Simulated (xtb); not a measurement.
# C2H11BN2Si (SMILES CCB(N)N[SiH3]): GFN2-xTB

What is the energy change on altering one bond length of C2H11BN2Si at GFN2-xTB? 

The calculation is run with xtb 6.7.1.

16 further runs of the same task are left out: 16 set aside as unsound or not needed.

### Step 1. Starting point

The species is C2H11BN2Si (17 atoms), meant as a singlet with charge 0. SMILES: `CCB(N)N[SiH3]`. The shape is that of a GFN2-xTB optimisation. This is one conformer, not always the lowest.

Bond lengths: C1–C2 1.532 Å, C2–B3 1.596 Å, B3–N4 1.400 Å, B3–N5 1.424 Å, N5–Si6 1.727 Å, C1–H7 1.090 Å, C1–H8 1.088 Å, C1–H9 1.088 Å, C2–H10 1.092 Å, C2–H11 1.093 Å, N4–H12 1.006 Å, N4–H13 1.004 Å, N5–H14 1.010 Å, Si6–H15 1.467 Å, Si6–H16 1.472 Å, Si6–H17 1.462 Å. Some angles: C1–C2–B3 112.3°, C2–B3–N4 119.5°, C2–B3–N5 121.5°, N4–B3–N5 118.9°, B3–N5–Si6 132.1°, C1–C2–H10 108.1°, C1–C2–H11 108.3°, B3–C2–H10 110.5°, B3–C2–H11 110.8°, C2–C1–H7 111.1°.

### Step 2. Energy and gradient at GFN2-xTB

detailed.inp reads:

```
$chrg 0
$spin 0
$end
```

coord reads:

```
$coord angs
    -0.1571200    -1.7444800    -0.9291900  C
     0.4225800    -0.3544900    -1.2074300  C
     0.8359700     0.4080300     0.1321700  B
     2.1876000     0.4961100     0.4874000  N
    -0.1405300     0.9950600     0.9860000  N
    -1.8652300     1.0361100     0.9155800  Si
    -0.4332000    -2.2469800    -1.8556500  H
    -1.0439800    -1.6638200    -0.3049000  H
     0.5696200    -2.3636200    -0.4071000  H
    -0.3237900     0.2200900    -1.7589500  H
     1.2832800    -0.4684100    -1.8712500  H
     2.5206900     0.9496500     1.3210900  H
     2.9274100     0.1096800    -0.0703800  H
     0.2448400     1.4223600     1.8158700  H
    -2.2628100     2.1939400     1.7239900  H
    -2.4556900    -0.1827100     1.4913600  H
    -2.3096300     1.1934900    -0.4686200  H
$end
```

On the command line:

```console
$ xtb --grad --input detailed.inp -- coord > xtb.out
```

The log of the run:

```text
* xtb version 6.7.1
[...]
          :  # basis functions                  41          :
[...]
          :  # electrons                        36          :
[...]
          :  Hamiltonian                  GFN2-xTB          :
[...]
          :  net charge                          0          :
          :  unpaired electrons                  0          :
[...]
   *** convergence criteria satisfied after 13 iterations ***
[...]
         ::                     SUMMARY                     ::
         :::::::::::::::::::::::::::::::::::::::::::::::::::::
         :: total energy             -18.774160110860 Eh    ::
         :: gradient norm              0.000748960288 Eh/a0 ::
         :: HOMO-LUMO gap              5.523649415139 eV    ::
         ::.................................................::
         :: SCC energy               -19.020809822272 Eh    ::
         :: -> isotropic ES            0.057042158666 Eh    ::
         :: -> anisotropic ES          0.010231082156 Eh    ::
         :: -> anisotropic XC          0.007816448264 Eh    ::
         :: -> dispersion             -0.010959340282 Eh    ::
         :: repulsion energy           0.246649711412 Eh    ::
         :: add. restraining           0.000000000000 Eh    ::
         :: total charge              -0.000000000000 e     ::
         :::::::::::::::::::::::::::::::::::::::::::::::::::::
[...]
        18        2.0000           -0.3675853             -10.0025 (HOMO)
        19                         -0.1645949              -4.4789 (LUMO)
[...]
     #   Z          covCN         q      C6AA      α(0)
     1   6          3.750    -0.097    22.415     6.752
     2   6          3.720    -0.144    23.400     6.909
     3   5          2.597     0.287    17.701     7.146
     4   7          2.562    -0.357    29.212     8.027
     5   7          2.521    -0.384    29.962     8.129
     6  14          3.592     0.477    98.780    19.096
     7   1          0.925     0.026     2.638     2.540
     8   1          0.925     0.026     2.644     2.543
     9   1          0.925     0.023     2.689     2.564
    10   1          0.924     0.018     2.757     2.597
    11   1          0.924     0.015     2.817     2.625
    12   1          0.860     0.145     1.439     1.879
    13   1          0.861     0.153     1.382     1.841
    14   1          0.861     0.140     1.472     1.901
[...]
     #   Z sym  total        # sym  WBO       # sym  WBO       # sym  WBO
 ---------------------------------------------------------------------------
     1   6      3.998 --     2      1.010     9      0.990     8      0.988
                             7      0.987
     2   6      3.972 --     1      1.010    11      0.979     3      0.976
                            10      0.975
     3   5      3.494 --     4      1.281     5      1.185     2      0.976
     4   7      3.296 --     3      1.281    13      0.963    12      0.962
     5   7      3.365 --     3      1.185     6      1.064    14      0.959
     6  14      3.776 --     5      1.064    17      0.893    15      0.889
                            16      0.887
     7   1      0.999 --     1      0.987
     8   1      0.999 --     1      0.988
     9   1      0.999 --     1      0.990
    10   1      1.000 --     2      0.975
[...]
molecular dipole:
                 x           y           z       tot (Debye)
 q only:        0.341       0.187       0.329
   full:        0.690       0.140       0.381       2.035
molecular quadrupole (traceless):
[...]
          | TOTAL ENERGY              -18.774160110860 Eh   |
          | GRADIENT NORM               0.000748960288 Eh/α |
          | HOMO-LUMO GAP               5.523649415139 eV   |
           -------------------------------------------------
[...]
```

Standard error:

```text
normal termination of xtb
```

It took 0.042 s on 1 thread of Arm Neoverse N1, shared host.

### Step 3. The distorted shape

mol.xyz reads:

```xyz
17
start
C      0.16093100    -2.67070600    -1.57589200
C      0.74063100    -1.28071600    -1.85413200
B      1.15402100    -0.51819600    -0.51453200
N      2.50565100    -0.43011600    -0.15930200
N      0.17752100     0.06883400     0.33929800
Si    -1.54717900     0.10988400     0.26887800
H     -0.11514900    -3.17320600    -2.50235200
H     -0.72592900    -2.59004600    -0.95160200
H      0.88767100    -3.28984600    -1.05380200
H     -0.00573900    -0.70613600    -2.40565200
H      1.60133100    -1.39463600    -2.51795200
H      2.83874100     0.02342400     0.67438800
H      3.24546100    -0.81654600    -0.71708200
H      0.56289100     0.49613400     1.16916800
H     -2.26281000     2.19394000     1.72399000
H     -2.13763900    -1.10893600     0.84465800
H     -1.99157900     0.26726400    -1.11532200
```

On the command line:

```console
$ xtb mol.xyz --chrg 0 -u 0 --grad --gfn2 --parallel 1 | tee run.log
```

The log of the run:

```text
* xtb version 6.7.1
[...]
          :  # basis functions                  41          :
[...]
          :  # electrons                        36          :
[...]
          :  Hamiltonian                  GFN2-xTB          :
[...]
          :  net charge                          0          :
          :  unpaired electrons                  0          :
[...]
   *** convergence criteria satisfied after 14 iterations ***
[...]
         ::                     SUMMARY                     ::
         :::::::::::::::::::::::::::::::::::::::::::::::::::::
         :: total energy             -18.679730137629 Eh    ::
         :: gradient norm              0.052100635352 Eh/a0 ::
         :: HOMO-LUMO gap              1.950754380224 eV    ::
         ::.................................................::
         :: SCC energy               -18.917384129037 Eh    ::
         :: -> isotropic ES            0.066143757316 Eh    ::
         :: -> anisotropic ES          0.006424848505 Eh    ::
         :: -> anisotropic XC          0.010055821015 Eh    ::
         :: -> dispersion             -0.012551474647 Eh    ::
         :: repulsion energy           0.237653991408 Eh    ::
         :: add. restraining           0.000000000000 Eh    ::
         :: total charge               0.000000000000 e     ::
         :::::::::::::::::::::::::::::::::::::::::::::::::::::
[...]
        18        2.0000           -0.3410399              -9.2802 (HOMO)
        19                         -0.2693510              -7.3294 (LUMO)
[...]
     #   Z          covCN         q      C6AA      α(0)
     1   6          3.750    -0.099    22.463     6.759
     2   6          3.720    -0.146    23.437     6.915
     3   5          2.597     0.287    17.702     7.146
     4   7          2.562    -0.350    29.029     8.002
     5   7          2.521    -0.364    29.420     8.055
     6  14          2.675     0.509   174.641    29.022
     7   1          0.925     0.031     2.570     2.507
     8   1          0.925     0.026     2.649     2.545
     9   1          0.925     0.027     2.631     2.536
    10   1          0.924     0.021     2.711     2.575
    11   1          0.924     0.021     2.712     2.575
    12   1          0.860     0.151     1.392     1.848
    13   1          0.861     0.159     1.340     1.813
    14   1          0.861     0.161     1.325     1.803
[...]
     #   Z sym  total        # sym  WBO       # sym  WBO       # sym  WBO
 ---------------------------------------------------------------------------
     1   6      3.997 --     2      1.009     9      0.990     7      0.987
                             8      0.986
     2   6      3.974 --     1      1.009     3      0.979    11      0.978
                            10      0.973
     3   5      3.493 --     4      1.302     5      1.149     2      0.979
     4   7      3.313 --     3      1.302    13      0.960    12      0.960
     5   7      3.382 --     3      1.149     6      1.106    14      0.945
     6  14      3.689 --     5      1.106    17      0.871    16      0.865
                            15      0.784
     7   1      0.999 --     1      0.987
     8   1      0.999 --     1      0.986
     9   1      0.999 --     1      0.990
    10   1      1.000 --     2      0.973
[...]
molecular dipole:
                 x           y           z       tot (Debye)
 q only:        0.979      -1.010      -0.498
   full:        1.232      -1.065      -0.446       4.292
molecular quadrupole (traceless):
[...]
          | TOTAL ENERGY              -18.679730137629 Eh   |
          | GRADIENT NORM               0.052100635352 Eh/α |
          | HOMO-LUMO GAP               1.950754380224 eV   |
           -------------------------------------------------
[...]
```

Standard error:

```text
normal termination of xtb
```

Wall time 0.047 s (1 thread of Arm Neoverse N1, shared host).

### Step 4. Summary of results

Level: GFN2-xTB.

| quantity | value |
| --- | --- |
| first shape: total energy | -18.77416 Eh |
| first shape: dipole moment | 2.04 D |
| first shape: HOMO energy | -10.00 eV |
| first shape: LUMO energy | -4.48 eV |
| first shape: HOMO–LUMO gap | 5.52 eV |
| first shape: dispersion energy | -28.77 kJ/mol |
| first shape: largest force on an atom | 0.020 eV/Å |
| first shape: mean polarisability (D4 model) | 86.0 bohr³ |
| distorted shape: total energy | -18.67973 Eh |
| distorted shape: dipole moment | 4.29 D |
| distorted shape: HOMO energy | -9.28 eV |
| distorted shape: LUMO energy | -7.33 eV |
| distorted shape: HOMO–LUMO gap | 1.95 eV |
| distorted shape: dispersion energy | -32.95 kJ/mol |
| distorted shape: largest force on an atom | 2.216 eV/Å |
| distorted shape: mean polarisability (D4 model) | 105.8 bohr³ |
| energy change with the Si6–H15 bond stretched from 1.467 to 2.641 Å | 2.570 eV |

**Reading.** With the Si6–H15 bond stretched from 1.467 to 2.641 Å the energy rises by 2.57 eV (248 kJ/mol).
